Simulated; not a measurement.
This script for a rigid scan of one bond length of C₃H₆Sn, SMILES CC#[C][SnH3] with the program's Python interface holds a mistake.

The script, `scan_c3h6sn.py`:
```python
'''Potential curve of C3H6Sn along one bond.'''

import dft as az
import matplotlib.pyplot as plt
import numpy as np

mol = (
    az.Crystal.molecule()
    .atom('C', (-0.6961, 1.6026, -1.538))
    .atom('C', (-0.2955, 0.6286, -0.6006))
    .atom('C', (0.0485, -0.2041, 0.1692))
    .atom('Sn', (0.803, -1.6484, 1.5386))
    .atom('H', (0.0979, 2.324, -1.8066))
    .atom('H', (-1.5774, 2.2438, -1.1033))
    .atom('H', (-1.069, 1.1566, -2.4756))
    .atom('H', (0.3163, -3.2288, 0.9494))
    .atom('H', (-0.0165, -1.3583, 3.1409))
    .atom('H', (2.4719, -1.5673, 1.7289))
)

symbols = [site.symbol for site in mol.cartesian_sites]
start = np.array([site.position_ang for site in mol.cartesian_sites])
axis = (start[3] - start[2]) / np.linalg.norm(start[3] - start[2])
moving = [3, 7, 8, 9]
lengths, energies = [1.873, 1.958, 2.043, 2.129, 2.214, 2.299, 2.384, 2.512], []
for length in lengths:
    xyz = start.copy()
    xyz[moving] += (length - np.linalg.norm(start[3] - start[2])) * axis
    point = az.Crystal.molecule()
    for symbol, xyz in zip(symbols, xyz):
        point = point.atom(symbol, xyz.tolist())
    calc = point.calculation().basis('def2-SVP').functional('HF')
    report = calc.run(threads=1, backend='cpu').report
    energies.append(report['free_energy_ev'])
    print(f'r = {length:6.3f} A  E = {energies[-1]:.5f} eV  <S^2> = {abs(report["mean_field"]["state"]["spin_squared"]):.3f}')

# quartic fit about the minimum
fit = np.polynomial.Polynomial.fit(lengths, np.array(energies) - min(energies), 4).convert()
roots = [r.real for r in fit.deriv().roots() if abs(r.imag) < 1e-9 and fit.deriv(2)(r.real) > 0]
r_e = min(roots, key=lambda r: abs(r - lengths[int(np.argmin(energies))]))
print(f'minimum of the fit at {r_e:.4f} A, force constant {fit.deriv(2)(r_e):.2f} eV/A^2')
plt.figure(figsize=(4.5, 3))
plt.plot(lengths, np.array(energies) - min(energies), 'o-')
plt.xlabel('bond length (A)')
plt.ylabel('E - E(min) (eV)')
plt.tight_layout()
plt.savefig('scan.png', dpi=100)
```

Output of `python scan_c3h6sn.py`:
```text
Traceback (most recent call last):
  File "scan_c3h6sn.py", line 32, in <module>
    calc = point.calculation().basis('def2-SVP').functional('HF')
           ~~~~~~~~~~~~~~~~~~~~~~~~~^^^^^^^^^^^^
  ...
dft.errors.InputError: .basis: cutoff (an energy: a number in eV, or e.g. 30 * az.Ry) is a number, got 'def2-SVP'
```
(Library frames cut from the traceback.)

Why does it end like this?

The fault: the basis name must go under gaussian=. The change:

`scan_c3h6sn.py`:
```python
'''Potential curve of C3H6Sn along one bond.'''

import dft as az
import matplotlib.pyplot as plt
import numpy as np

mol = (
    az.Crystal.molecule()
    .atom('C', (-0.6961, 1.6026, -1.538))
    .atom('C', (-0.2955, 0.6286, -0.6006))
    .atom('C', (0.0485, -0.2041, 0.1692))
    .atom('Sn', (0.803, -1.6484, 1.5386))
    .atom('H', (0.0979, 2.324, -1.8066))
    .atom('H', (-1.5774, 2.2438, -1.1033))
    .atom('H', (-1.069, 1.1566, -2.4756))
    .atom('H', (0.3163, -3.2288, 0.9494))
    .atom('H', (-0.0165, -1.3583, 3.1409))
    .atom('H', (2.4719, -1.5673, 1.7289))
)

symbols = [site.symbol for site in mol.cartesian_sites]
start = np.array([site.position_ang for site in mol.cartesian_sites])
axis = (start[3] - start[2]) / np.linalg.norm(start[3] - start[2])
moving = [3, 7, 8, 9]
lengths, energies = [1.873, 1.958, 2.043, 2.129, 2.214, 2.299, 2.384, 2.512], []
for length in lengths:
    xyz = start.copy()
    xyz[moving] += (length - np.linalg.norm(start[3] - start[2])) * axis
    point = az.Crystal.molecule()
    for symbol, xyz in zip(symbols, xyz):
        point = point.atom(symbol, xyz.tolist())
    calc = (
        point.calculation()
        .basis(gaussian='def2-SVP')
        .functional('HF')
    )
    report = calc.run(threads=1, backend='cpu').report
    energies.append(report['free_energy_ev'])
    print(f'r = {length:6.3f} A  E = {energies[-1]:.5f} eV  <S^2> = {abs(report["mean_field"]["state"]["spin_squared"]):.3f}')

# quartic fit about the minimum
fit = np.polynomial.Polynomial.fit(lengths, np.array(energies) - min(energies), 4).convert()
roots = [r.real for r in fit.deriv().roots() if abs(r.imag) < 1e-9 and fit.deriv(2)(r.real) > 0]
r_e = min(roots, key=lambda r: abs(r - lengths[int(np.argmin(energies))]))
print(f'minimum of the fit at {r_e:.4f} A, force constant {fit.deriv(2)(r_e):.2f} eV/A^2')
plt.figure(figsize=(4.5, 3))
plt.plot(lengths, np.array(energies) - min(energies), 'o-')
plt.xlabel('bond length (A)')
plt.ylabel('E - E(min) (eV)')
plt.tight_layout()
plt.savefig('scan.png', dpi=100)
```

The mended script runs so:

```console
$ python scan_c3h6sn.py
r =  1.873 A  E = -8986.31150 eV  <S^2> = 0.000
r =  1.958 A  E = -8986.72101 eV  <S^2> = 0.000
r =  2.043 A  E = -8986.90549 eV  <S^2> = 0.000
r =  2.129 A  E = -8986.92763 eV  <S^2> = 0.000
r =  2.214 A  E = -8986.83373 eV  <S^2> = 0.000
r =  2.299 A  E = -8986.65891 eV  <S^2> = 0.000
r =  2.384 A  E = -8986.42828 eV  <S^2> = 0.000
r =  2.512 A  E = -8986.01519 eV  <S^2> = 0.000
minimum of the fit at 2.0985 A, force constant 18.14 eV/A^2
```

Reading the output:
- Total energies depend on the basis set; only differences at equal settings carry meaning.
- The rest of the molecule is held rigid at a force-field or estimated start geometry, and the basis set is modest; single-reference methods fail as a bond breaks.
- def2 sets replace the cores of elements past krypton by effective core potentials.
- Hartree-Fock leaves correlation out, so bond, atomisation and ionisation energies come out well too low.
- The orbitals are restricted, so S² is zero by construction.
- Timing: 13 s on 1 thread of Intel(R) Xeon(R) Platinum 8375C CPU @ 2.90GHz (Ice Lake), with other jobs on the host, peak memory 0.28 GiB.

(Lines on the test bed's own set-up are left out of the output.)
